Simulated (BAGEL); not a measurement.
# CH4OSSi (SMILES CS[Si]O): HF/STO-3G (density fitting with qzvpp-jkfit)

What is the energy change on altering one bond length of CH4OSSi at HF/STO-3G (density fitting with qzvpp-jkfit)? 

The calculation is run with BAGEL 1.2.2.

## 1. The molecule

CH4OSSi: 8 atoms, total charge 0, spin state singlet. As SMILES, `CS[Si]O`. Geometry: relaxed at PBE0-D4/def2-TZVP. This is a higher conformer, about 8 kJ/mol above the lowest found by a separate search.

Bond lengths: C1–S2 1.813 Å, S2–Si3 2.160 Å, Si3–O4 1.651 Å, C1–H5 1.091 Å, C1–H6 1.089 Å, C1–H7 1.091 Å, O4–H8 0.961 Å. Angles: C1–S2–Si3 107.1°, S2–Si3–O4 103.8°, S2–C1–H5 111.2°, S2–C1–H6 107.4°, S2–C1–H7 111.2°, Si3–O4–H8 121.8°, H5–C1–H6 108.2°, H5–C1–H7 110.5°, H6–C1–H7 108.2°.

## 2. The energy at HF/STO-3G (density fitting with qzvpp-jkfit)

calc.json

```json
{ "bagel" : [

{
  "title" : "molecule",
  "basis" : "sto-3g",
  "df_basis" : "qzvpp-jkfit",
  "angstrom" : true,
  "geometry" : [
    { "atom" : "C", "xyz" : [       0.724400,       0.538800,      -0.590400 ] },
    { "atom" : "S", "xyz" : [      -0.196900,      -0.844100,      -1.315700 ] },
    { "atom" : "Si", "xyz" : [      -1.496600,      -1.621200,       0.224800 ] },
    { "atom" : "O", "xyz" : [      -1.178800,      -0.661400,       1.529900 ] },
    { "atom" : "H", "xyz" : [       1.342300,       0.206500,       0.245200 ] },
    { "atom" : "H", "xyz" : [       1.381900,       0.933200,      -1.364100 ] },
    { "atom" : "H", "xyz" : [       0.052500,       1.338200,      -0.274000 ] },
    { "atom" : "H", "xyz" : [      -0.536700,       0.052800,       1.488400 ] }
  ]
},

{
  "title" : "hf"
},

{
  "title" : "print",
  "file" : "orbitals.molden",
  "orbitals" : true
}

]}
```

On the command line:

```bash
$ BAGEL_NUM_THREADS=1 BAGEL calc.json > calc.out
```

Log:

```text
* using 1 threads per process

  ===============================================================
  ===============================================================

  *** Geometry ***

  { "atom" : "C", "xyz" : [      1.368918,      1.018184,     -1.115694 ] },
  { "atom" : "S", "xyz" : [     -0.372087,     -1.595118,     -2.486313 ] },
  { "atom" : "Si", "xyz" : [     -2.828164,     -3.063624,      0.424810 ] },
  { "atom" : "O", "xyz" : [     -2.227609,     -1.249865,      2.891092 ] },
  { "atom" : "H", "xyz" : [      2.536579,      0.390228,      0.463361 ] },
  { "atom" : "H", "xyz" : [      2.611413,      1.763492,     -2.577775 ] },
  { "atom" : "H", "xyz" : [      0.099211,      2.528832,     -0.517785 ] },
  { "atom" : "H", "xyz" : [     -1.014216,      0.099778,      2.812668 ] },

  Number of auxiliary basis functions:      480

  Since a DF basis is specified, we compute 2- and 3-index integrals:
    o Being stored without compression. Storage requirement is 0.004 GB

  Number of basis functions:       32
  Number of electrons      :       48

    * METHOD: MOLECULE                             0.18

  *** RHF ***

  === Nuclear Repulsion ===
   205.9108833823

      * DIIS with orbital gradients will be used.

  === RHF iteration (sto-3g) ===
      0       -792.27538282          0.01454457           0.03
      1       -792.34830382          0.00508944           0.03
      2       -792.35599323          0.00081986           0.03
      3       -792.35640077          0.00022616           0.03
      4       -792.35643375          0.00008047           0.03
      5       -792.35644090          0.00001894           0.03
      6       -792.35644125          0.00000301           0.03
      7       -792.35644126          0.00000094           0.03
      8       -792.35644126          0.00000024           0.03
      9       -792.35644126          0.00000005           0.03
     10       -792.35644126          0.00000001           0.03
     11       -792.35644126          0.00000000           0.03
    * SCF iteration converged.

    * Permanent dipole moment:
           (   -0.141546,    -0.273916,    -0.244453) a.u.

    * METHOD: HF                                   0.42

    * METHOD: PRINT                                0.00

  ===============================================================
```

Run time: 0.77 s. Hardware: 1 thread of Arm Neoverse V1, shared host; peak memory 0.084 GiB.

## 3. The distorted shape at the same level

input.json

```json
{ "bagel": [

{
  "title": "molecule",
  "basis": "sto-3g",
  "df_basis": "qzvpp-jkfit",
  "angstrom": true,
  "geometry": [
    { "atom": "C", "xyz": [       0.210746,      -0.032531,      -0.557202 ] },
    { "atom": "S", "xyz": [      -0.710554,      -1.415431,      -1.282502 ] },
    { "atom": "Si", "xyz": [      -2.010254,      -2.192531,       0.257998 ] },
    { "atom": "O", "xyz": [      -1.692454,      -1.232731,       1.563098 ] },
    { "atom": "H", "xyz": [       0.828646,      -0.364831,       0.278398 ] },
    { "atom": "H", "xyz": [       0.868246,       0.361869,      -1.330902 ] },
    { "atom": "H", "xyz": [      -0.461154,       0.766869,      -0.240802 ] },
    { "atom": "H", "xyz": [      -0.536700,       0.052800,       1.488400 ] }
  ]
},

{ "title": "hf" },

{ "title": "print", "file": "orbitals.molden", "orbitals": true }

]}
```

On the command line:

```bash
$ BAGEL_NUM_THREADS=1 BAGEL input.json > input.out
```

Log:

```text
* using 1 threads per process

  ===============================================================
  ===============================================================

  *** Geometry ***

  { "atom" : "C", "xyz" : [      0.398252,     -0.061475,     -1.052959 ] },
  { "atom" : "S", "xyz" : [     -1.342752,     -2.674777,     -2.423578 ] },
  { "atom" : "Si", "xyz" : [     -3.798830,     -4.143283,      0.487546 ] },
  { "atom" : "O", "xyz" : [     -3.198275,     -2.329524,      2.953827 ] },
  { "atom" : "H", "xyz" : [      1.565914,     -0.689431,      0.526096 ] },
  { "atom" : "H", "xyz" : [      1.640747,      0.683833,     -2.515040 ] },
  { "atom" : "H", "xyz" : [     -0.871455,      1.449172,     -0.455050 ] },
  { "atom" : "H", "xyz" : [     -1.014216,      0.099778,      2.812668 ] },

  Number of auxiliary basis functions:      480

  Since a DF basis is specified, we compute 2- and 3-index integrals:
    o Being stored without compression. Storage requirement is 0.004 GB

  Number of basis functions:       32
  Number of electrons      :       48

    * METHOD: MOLECULE                             0.17

  *** RHF ***

  === Nuclear Repulsion ===
   203.3797201349

      * DIIS with orbital gradients will be used.

  === RHF iteration (sto-3g) ===
      0       -791.96593920          0.02195207           0.02
      1       -791.99942111          0.02490698           0.02
      2       -792.13928837          0.00206178           0.02
      3       -792.14190794          0.00092683           0.02
      4       -792.14263583          0.00031435           0.02
      5       -792.14273062          0.00007422           0.02
      6       -792.14273533          0.00002648           0.02
      7       -792.14273607          0.00001342           0.02
      8       -792.14273629          0.00000691           0.02
      9       -792.14273633          0.00000277           0.02
     10       -792.14273634          0.00000129           0.02
     11       -792.14273634          0.00000045           0.02
     12       -792.14273634          0.00000015           0.02
     13       -792.14273634          0.00000007           0.02
     14       -792.14273634          0.00000003           0.02
     15       -792.14273634          0.00000002           0.02
     16       -792.14273634          0.00000001           0.02
    * SCF iteration converged.

    * Permanent dipole moment:
           (   -0.064616,    -0.091125,    -0.037249) a.u.

    * METHOD: HF                                   0.51

    * METHOD: PRINT                                0.00

  ===============================================================
```

Wall time 0.87 s (1 thread of Arm Neoverse V1, shared host); peak memory 0.084 GiB.

## 4. What came out

Level: HF/STO-3G (density fitting with qzvpp-jkfit).

| quantity | value |
| --- | --- |
| first shape: total energy | -792.35644 Eh |
| first shape: dipole moment | 1.00 D |
| first shape: HOMO energy | -6.10 eV |
| first shape: LUMO energy | 6.61 eV |
| first shape: HOMO–LUMO gap | 12.71 eV |
| distorted shape: total energy | -792.14274 Eh |
| distorted shape: dipole moment | 0.30 D |
| distorted shape: HOMO energy | -5.88 eV |
| distorted shape: LUMO energy | 5.18 eV |
| distorted shape: HOMO–LUMO gap | 11.06 eV |
| energy change with the O4–H8 bond stretched from 0.961 to 1.730 Å | 5.815 eV |

What this shows: With the O4–H8 bond stretched from 0.961 to 1.730 Å the energy rises by 5.82 eV (134 kcal/mol). The first shape isn't relaxed at this level, so the change isn't measured from a minimum. A restricted reference can't describe the breaking bond well at this length. The minimal basis adds a large error of its own.
